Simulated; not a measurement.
# ZrTi3O8: the cell at several levels of theory, part 2 of 3

The system is ZrTi3O8, tetragonal host, a generated structure that needn't be the ground state.

Plane waves. The steps go on from the part before.

## 3. r2SCAN: cell and atoms

It starts from the cell of step 2.

The input, input.yaml:

```yaml
crystal:
  lattice:
    - [3.7992075758, 0.0, 0.0]
    - [0.0, 6.2239972911, 0.0]
    - [0.0, 0.0, 6.4109032797]
  atoms:
    - { symbol: Zr, position: [0.0, 0.0, 0.0638716035] }
    - { symbol: Ti, position: [0.5, 0.2526464091, 0.4285128854] }
    - { symbol: O, position: [0.5, 0.0, 0.5828716788] }
    - { symbol: O, position: [0.5, 0.0, 0.17918444] }
    - { symbol: O, position: [0.0, 0.2514142913, 0.334314257] }
    - { symbol: O, position: [0.0, 0.2724845763, 0.9052794936] }
    - { symbol: Ti, position: [0.0, 0.5, 0.078593381] }
    - { symbol: Ti, position: [0.5, 0.7473535909, 0.4285128854] }
    - { symbol: O, position: [0.5, 0.5, 0.582491517] }
    - { symbol: O, position: [0.5, 0.5, 0.1767741078] }
    - { symbol: O, position: [0.0, 0.7485857087, 0.334314257] }
    - { symbol: O, position: [0.0, 0.7275154237, 0.9052794936] }
kpoints:
  mp_grid: { grid: [6, 4, 4] }
hamiltonian:
  xc: r2scan
scf:
  occupations: { method: fermi_dirac, width: 0.02 }
relax:
  f_tol: 0.005
  cell: {}
```

The log of the run:

```text
Engine: dft, x86_64-unknown-linux-gnu
Pseudopotentials: kind: paw
Pseudopotential: Zr, paw, valence charge 12, recommended cutoff 500 eV (meta_gga), Zr.paw
Pseudopotential: Ti, paw, valence charge 12, recommended cutoff 500 eV (meta_gga), Ti.paw
Pseudopotential: O, paw, valence charge 6, recommended cutoff 500 eV (meta_gga), O.paw
Functional definition: r2SCAN
  parameter k0 = 0.174
  parameter k1 = 0.065
  parameter a1 = 4.9479
  exchange = r2scan_x(k0 = k0, k1 = k1, a1 = a1)
  correlation = r2scan_c
Crystal: 12 atoms, lattice volume = 151.594 Å³
Basis set: ecut = 500 eV, 3861 PW (Γ), exchange–correlation on 120×192×192 points (64 copies of the dense FFT grid, shifted against one another)
Bands: 60, of which v1, the nominal top of the filled ones, is band 48 counted from 1 (47 counted from 0)
Symmetry: 4 space group operations
Space group: Pmm2 (ITA 25), of the structure as read, at distance tolerance 5.3e-5 Å
k-points: 36 of 96 (time reversal used)
Non-local potential: Zr, projectors of the file, l = 0: 3, l = 1: 2, l = 2: 2, l = 3: 2
Non-local potential: Ti, projectors of the file, l = 0: 3, l = 1: 2, l = 2: 3, l = 3: 1
Non-local potential: O, projectors of the file, l = 0: 2, l = 1: 2, l = 2: 1
PAW form: soft (Blöchl's): semilocal exchange-correlation on the pseudo side does not see the compensation charge
PAW frozen core: Zr, regenerated for the run's functional (the file was generated under x = pbe(κ = 0.804, μ = 0.2195149727645171), c = pbe(β = 0.06672455060314922))
PAW frozen core: Ti, regenerated for the run's functional (the file was generated under x = pbe(κ = 0.804, μ = 0.2195149727645171), c = pbe(β = 0.06672455060314922))
PAW frozen core: O, regenerated for the run's functional (the file was generated under x = pbe(κ = 0.804, μ = 0.2195149727645171), c = pbe(β = 0.06672455060314922))
PAW one-centre angular grid: Zr, 590 points (default); XC on 160 Gauss nodes
PAW one-centre angular grid: Ti, 590 points (default); XC on 160 Gauss nodes
PAW one-centre angular grid: O, 302 points (default); XC on 160 Gauss nodes
Initial density: superposition of atomic densities (neutral atoms: chi_scale 0, normalization atom), corrected by the library's trained network
Initial wavefunctions: pseudopotential atomic-orbital guess
Functional: x = r2scan, c = r2scan; τ floored in thin density (d = 2e-4 eV/Å³)
SCF iter   1: F=—  HF=-16275.721884 eV  |F-HF|=—  |Δ(HF+E_count)|=         —  Δρ=2.39e-2  dr2=1.12e0  dr2_τ=7.65e-1  ethr=1.77e-3  ⟨swp⟩=5.1  Hψ=8211  notcnv=0
preconditioner: auto → Resta (q_TF=auto, 2.528 Å⁻¹)  ε∞=5.0  [insulator: Δε(μ)=3.956 eV  Ē_g=12.693 eV  σ=0.020 eV  W_gap=1.00  n_scr=38 (ndim 8)  ℏωp=25.2 eV  f_vac=0.120  D(μ)=0.00/eV (n_scr^D=0)  ε∞_Penn≈5.0]
SCF iter   2: F=—  HF=-16275.815686 eV  |F-HF|=—  |Δ(HF+E_count)|=   9.38e-2  Δρ=1.46e-2  dr2=2.28e-1  dr2_τ=7.19e-2  ethr=1.17e-3  ⟨swp⟩=3.0  Hψ=4125  notcnv=0  defer=137
SCF iter   3: F=—  HF=-16275.785666 eV  |F-HF|=—  |Δ(HF+E_count)|=   3.00e-2  Δρ=4.17e-3  dr2=1.83e-2  dr2_τ=1.65e-3  ethr=2.38e-4  ⟨swp⟩=2.1  Hψ=3300  notcnv=0  defer=29
automatic band count: iteration 3 solves 57 bands in place of 60: the levels show a gap, and the empty bands left out lie too high to hold charge; the band table lists the bands solved (type scf.n_extra_bands for more)
SCF iter   4: F=—  HF=-16275.785513 eV  |F-HF|=—  |Δ(HF+E_count)|=   1.53e-4  Δρ=1.72e-3  dr2=3.53e-3  dr2_τ=6.31e-4  ethr=1.90e-5  ⟨swp⟩=2.0  Hψ=3558  notcnv=0  defer=29
SCF iter   5: F=—  HF=-16275.785606 eV  |F-HF|=—  |Δ(HF+E_count)|=   9.36e-5  Δρ=5.58e-4  dr2=4.09e-4  dr2_τ=6.29e-5  ethr=3.67e-6  ⟨swp⟩=2.0  Hψ=3326  notcnv=0  defer=29
SCF iter   6: F=—  HF=-16275.784641 eV  |F-HF|=—  |Δ(HF+E_count)|=   9.65e-4  Δρ=1.95e-4  dr2=6.10e-5  dr2_τ=7.44e-6  ethr=4.26e-7  ⟨swp⟩=2.0  Hψ=3206  notcnv=0  defer=29
SCF iter   7: F=—  HF=-16275.785269 eV  |F-HF|=—  |Δ(HF+E_count)|=   6.27e-4  Δρ=9.27e-5  dr2=1.48e-5  dr2_τ=1.43e-6  ethr=6.36e-8  ⟨swp⟩=2.0  Hψ=2981  notcnv=0  defer=29
SCF iter   8: F=—  HF=-16275.785270 eV  |F-HF|=—  |Δ(HF+E_count)|=   1.52e-6  Δρ=2.55e-5  dr2=1.01e-6  dr2_τ=9.33e-8  ethr=1.54e-8  ⟨swp⟩=2.0  Hψ=3074  notcnv=0  defer=29
SCF iter   9: F=—  HF=-16275.785271 eV  |F-HF|=—  |Δ(HF+E_count)|=   6.08e-7  Δρ=1.45e-5  dr2=2.92e-7  dr2_τ=4.34e-8  ethr=1.06e-9  ⟨swp⟩=2.0  Hψ=3172  notcnv=0  defer=29
SCF iter  10: F=-16275.785271 eV  HF=-16275.785271 eV  |F-HF|=4.24e-9  |Δ(HF+E_count)|=  1.46e-11  Δρ=3.55e-6  dr2=1.77e-8  dr2_τ=2.84e-9  ethr=1.04e-10  ⟨swp⟩=5.0  Hψ=6966  notcnv=0
SCF 1 converged in 10 iterations: F = -16275.785271 eV  dr2 = 1.77e-8
relax step   1: F+E_penalty+E_count = -16275.78527082 eV  Δ(F+E_penalty+E_count) = +0.000e0 eV  max|allowed force component| = 2.584e-1 eV/Å  Δτ_max = 0.0000 Å  P = -3.997 GPa  Ω = 151.594 Å³  (10 SCF iters, dr2 threshold 1.00e-7 eV, accepted)
[... from here on, the SCF cycles and remarks between the steps are left out ...]
relax step   2: F+E_penalty+E_count = -16275.89417423 eV  Δ(F+E_penalty+E_count) = -1.089e-1 eV  max|allowed force component| = 2.117e-1 eV/Å  Δτ_max = 0.1068 Å  P = -0.196 GPa  Ω = 142.243 Å³  energy of the carried Pulay correction = +6.162e-3 eV  (8 SCF iters, dr2 threshold 1.20e-6 eV, accepted)
relax step   3: F+E_penalty+E_count = -16275.93968893 eV  Δ(F+E_penalty+E_count) = -4.551e-2 eV  max|allowed force component| = 4.386e-1 eV/Å  Δτ_max = 0.1048 Å  P = +2.237 GPa  Ω = 135.173 Å³  energy of the carried Pulay correction = +1.109e-2 eV  (8 SCF iters, dr2 threshold 1.20e-6 eV, accepted)
relax step   4: F+E_penalty+E_count = -16275.96503829 eV  Δ(F+E_penalty+E_count) = -2.535e-2 eV  max|allowed force component| = 3.036e-1 eV/Å  Δτ_max = 0.0478 Å  P = +1.211 GPa  Ω = 134.145 Å³  energy of the carried Pulay correction = +1.183e-2 eV  (7 SCF iters, dr2 threshold 1.20e-6 eV, accepted)
relax step   5: F+E_penalty+E_count = -16275.98637925 eV  Δ(F+E_penalty+E_count) = -2.134e-2 eV  max|allowed force component| = 1.201e-1 eV/Å  Δτ_max = 0.0834 Å  P = -0.186 GPa  Ω = 132.577 Å³  energy of the carried Pulay correction = +1.296e-2 eV  (8 SCF iters, dr2 threshold 1.20e-6 eV, accepted)
relax step   6: F+E_penalty+E_count = -16275.98099521 eV  Δ(F+E_penalty+E_count) = +5.384e-3 eV  max|allowed force component| = 1.633e-1 eV/Å  Δτ_max = 0.0917 Å  P = +0.796 GPa  Ω = 129.002 Å³  energy of the carried Pulay correction = +1.559e-2 eV  (8 SCF iters, dr2 threshold 9.01e-7 eV, rejected (line search))
relax step   7: F+E_penalty+E_count = -16275.98998849 eV  Δ(F+E_penalty+E_count) = -3.609e-3 eV  max|allowed force component| = 8.786e-2 eV/Å  Δτ_max = 0.0324 Å  P = -0.350 GPa  Ω = 131.752 Å³  energy of the carried Pulay correction = +1.356e-2 eV  (13 SCF iters, accepted)
relax step   8: F+E_penalty+E_count = -16275.99190082 eV  Δ(F+E_penalty+E_count) = -1.912e-3 eV  max|allowed force component| = 4.569e-2 eV/Å  Δτ_max = 0.0130 Å  P = +0.150 GPa  Ω = 131.053 Å³  energy of the carried Pulay correction = +1.407e-2 eV  (6 SCF iters, dr2 threshold 1.20e-6 eV, accepted)
relax step   9: F+E_penalty+E_count = -16275.99213157 eV  Δ(F+E_penalty+E_count) = -2.307e-4 eV  max|allowed force component| = 2.832e-2 eV/Å  Δτ_max = 0.0046 Å  P = +0.055 GPa  Ω = 130.957 Å³  energy of the carried Pulay correction = +1.414e-2 eV  (6 SCF iters, dr2 threshold 1.30e-7 eV, accepted)
relax step  10: F+E_penalty+E_count = -16275.99213788 eV  Δ(F+E_penalty+E_count) = -6.313e-6 eV  max|allowed force component| = 6.186e-3 eV/Å  Δτ_max = 0.0020 Å  P = -0.026 GPa  Ω = 131.015 Å³  energy of the carried Pulay correction = +1.410e-2 eV  (5 SCF iters, dr2 threshold 5.01e-8 eV, accepted)
relax step  11: F+E_penalty+E_count = -16275.99214486 eV  Δ(F+E_penalty+E_count) = -6.977e-6 eV  max|allowed force component| = 1.781e-3 eV/Å  Δτ_max = 0.0004 Å  P = +0.001 GPa  Ω = 131.011 Å³  energy of the carried Pulay correction = +1.410e-2 eV  (5 SCF iters, dr2 threshold 7.56e-9 eV, accepted)
relax step  12: F+E_penalty+E_count = -16275.97709717 eV  Δ(F+E_penalty+E_count) = +1.505e-2 eV  max|allowed force component| = 2.839e-3 eV/Å  Δτ_max = 0.0000 Å  P = +0.023 GPa  Ω = 131.011 Å³  stress off target by 4.80e-2 GPa  SCF on the basis re-selected at this cell (its energy is not comparable with the rows above)  (8 SCF iters)
basis re-selected at this cell: Δ(F+E_penalty+E_count) = +1.505e-2 eV, ΔP = +0.022 GPa vs the last step (what re-selecting the basis moved, of the pressure what is left beyond the Pulay correction that the steps carried, after the strain that the cell walked since its last selection, with what the two solves' SCF thresholds leave and, on support functions, any second-order correction that the steps lacked; it is no measure of the basis error at this ecutwfc). The dense FFT grid was sized anew with the basis: this SCF ran on 30×48×45 points, the steps before it on 30×48×48, so part of this shift can come from that change (see relax.cell in the input reference). This SCF's stress stands 4.80e-2 GPa from its target on what of the cell is left free (relax.cell.stress_tol is 5.00e-2 GPa) and its largest allowed force component is 2.84e-3 eV/Å (relax.f_tol is 5.00e-3 eV/Å): within both
SCF converged after 8 iterations
Free energy (F): -16275.977097 eV
Harris-Foulkes:  -16275.977097 eV  (|F-HF|=1.09e-11)
Internal energy: -16275.977097 eV  (E = F + TS)
E sigma→0 (E₀):  -16275.977097 eV
Fermi energy:    10.103098 eV
--- Per-component energies (eV) ---
  E_band       = -780.417148
  E_kinetic    = 2566.820606
  E_local      = -6074.990008  (includes V_loc(G=0)·N_el)
  E_nonlocal   = 460.544466
  E_hartree    = 2270.100292
  E_xc         = -1029.150374
  E_vxc        = -1465.894548  (∫ρ·V_xc dr)
  E_paw        = -7411.950543  (= ΣΔE_a)
  E_vpaw       = -902.002763  (= ΣTr[D̂ρ^β])
  E_aug_tail   = 0.008151  (compensation charges beyond the density's cutoff)
  E_vtau       = 94.896130  (kinetic-family band-sum trace: ∫τ·v_τ [+ j·A + Jᵃ·Aᵃ] dr)
  E_ewald      = -7056.179047
  E_core_change = -1.180640  (= ΣΔE_core)
  E_smearing   = -0.000000  (= −TS)
  E_closure    = -0.000000  (closes the sum)
  Σ components = -16275.977097   (vs F -16275.977097, Δ=0.00e0)
--- Forces (eV/Å), atoms counted from 1 ---
  atom   1  Zr     0.00000000    -0.00000000    -0.00189927
  atom   2  Ti    -0.00000000    -0.00034053    -0.00217918
  atom   3  O     -0.00000000     0.00000000     0.00254957
  atom   4  O     -0.00000000     0.00000000    -0.00104622
  atom   5  O      0.00000000    -0.00004458     0.00135410
  atom   6  O      0.00000000    -0.00112864    -0.00150974
  atom   7  Ti     0.00000000    -0.00000000     0.00218941
  atom   8  Ti    -0.00000000     0.00034053    -0.00217918
  atom   9  O     -0.00000000     0.00000000     0.00284523
  atom  10  O     -0.00000000     0.00000000     0.00011131
  atom  11  O      0.00000000     0.00004458     0.00135410
  atom  12  O     -0.00000000     0.00112864    -0.00150974
  max |Σ_I F_I| component: 8.04e-5 eV/Å
--- Stress (GPa, compression-positive) ---
        0.023451      -0.000000      -0.000000
       -0.000000       0.047985      -0.000000
       -0.000000      -0.000000      -0.003119
  P = ⅓ Tr σ = 0.0228 GPa (0.228 kbar)
--- Band table (eV; the first three rows and the last of 36) ---
  k-point 0: bands = ["-50.0577", "-50.0369", "-49.4430", "-40.1360", "-25.4468", "-25.3032", "-25.2527", "-25.1817", "-25.1634", "-25.1080", "-24.7888", "-24.7068", "-24.6022", "-17.8466", "-17.7043", "-17.5127", "-10.1317", "-9.1865", "-9.1441", "-8.8430", "-8.6703", "-8.4819", "-8.1524", "-7.8512", "3.9222", "4.2119", "4.2787", "4.2978", "4.6451", "4.7127", "5.2838", "5.5303", "5.5489", "5.7653", "6.0533", "6.3732", "6.6142", "6.6314", "6.7121", "6.8511", "7.1727", "7.2060", "7.2477", "7.8619", "8.0597", "8.1055", "8.2979", "8.3389", "11.7082", "12.0775", "12.6887", "12.7026", "12.8883", "13.1052", "13.2247", "13.5462", "13.7439", "14.2000", "14.2712", "14.3587"]
[... 3 lines left out ...]
--- Relaxed structure (11 steps of the walk, 10 accepted, 1 SCFs on fresh bases) ---
  F+E_penalty+E_count = -16275.97709717 eV   max|allowed force component| = 2.839e-3 eV/Å   (the final SCF, on the basis selected at the relaxed cell)
  cell:  # Å, volume = 131.0113 Å³
    - [3.7035328165921206, 0.0, 0.0]
    - [0.0, 6.3344910504043455, 0.0]
    - [0.0, 0.0, 5.584455211138236]
  atoms:
    - { symbol: Zr, position: [-2.376231473062954e-36, -2.721829421312618e-21, 0.02121198412614914] }
    - { symbol: Ti, position: [0.5, 0.25080483965112155, 0.4579520342606641] }
    - { symbol: O, position: [0.5, -2.721829421312618e-21, 0.6438523054967814] }
    - { symbol: O, position: [0.5, -2.721829421312618e-21, 0.17752946805612116] }
    - { symbol: O, position: [-2.77227005190678e-35, 0.24868300065605198, 0.33984174831899966] }
    - { symbol: O, position: [3.7227626411319614e-35, 0.27763747855707405, 0.8590551943850181] }
    - { symbol: Ti, position: [-2.376231473062954e-36, 0.5000000000000001, 0.05843931082041226] }
    - { symbol: Ti, position: [0.5, 0.7491951603488786, 0.4579520342606641] }
    - { symbol: O, position: [0.5, 0.5000000000000001, 0.6157634428649191] }
    - { symbol: O, position: [0.5, 0.5000000000000001, 0.16950553480625388] }
    - { symbol: O, position: [-2.77227005190678e-35, 0.7513169993439484, 0.33984174831899966] }
    - { symbol: O, position: [3.7227626411319614e-35, 0.7223625214429263, 0.8590551943850181] }
```

Wall time 48 s (1 × NVIDIA H100 80GB HBM3 with 2 threads of AMD EPYC 7R13 (Zen 3), shared host); peak host memory 1.1 GiB.

Ionic steps:

| step | energy change (meV/atom) | largest force (eV/Å) | pressure (GPa) | volume (Å³/atom) |
| --- | --- | --- | --- | --- |
| 1 | 0.0 | 0.2584 | -4.00 | 12.633 |
| 2 | -9.1 | 0.2117 | -0.20 | 11.854 |
| 3 | -12.9 | 0.4386 | 2.24 | 11.264 |
| 4 | -15.0 | 0.3036 | 1.21 | 11.179 |
| 5 | -16.8 | 0.1201 | -0.19 | 11.048 |
| 6* | -16.3 | 0.1633 | 0.80 | 10.750 |
| 7 | -17.1 | 0.0879 | -0.35 | 10.979 |
| 8 | -17.2 | 0.0457 | 0.15 | 10.921 |
| 9 | -17.2 | 0.0283 | 0.06 | 10.913 |
| 10 | -17.2 | 0.0062 | -0.03 | 10.918 |
| 11 | -17.2 | 0.0018 | 0.00 | 10.918 |
| 12 | -16.0 | 0.0028 | 0.02 | 10.918 |

A star marks a trial step that the optimiser took back.

Step 12 solves the same cell on a plane-wave basis chosen anew, so the energy can jump there without a move.

The table lists every geometry solved, with passes on a fresh basis, whose energies don't compare exactly with the rows above.

Edges and angles are those of the input's own cell, so that the axes keep their names.

```
                       before   after    change
                a (Å)   3.799   3.704   -2.52 %
                b (Å)   6.224   6.334   +1.78 %
                c (Å)   6.411   5.584  -12.89 %
                α (°)  90.000  90.000   +0.00 %
                β (°)  90.000  90.000   +0.00 %
                γ (°)  90.000  90.000   +0.00 %
     volume (Å³/atom)  12.633  10.918  -13.58 %
shortest distance (Å)   1.800   1.795   -0.25 %
          space group    Pmm2    Pmm2      same
```

[end of part 2 of 3]
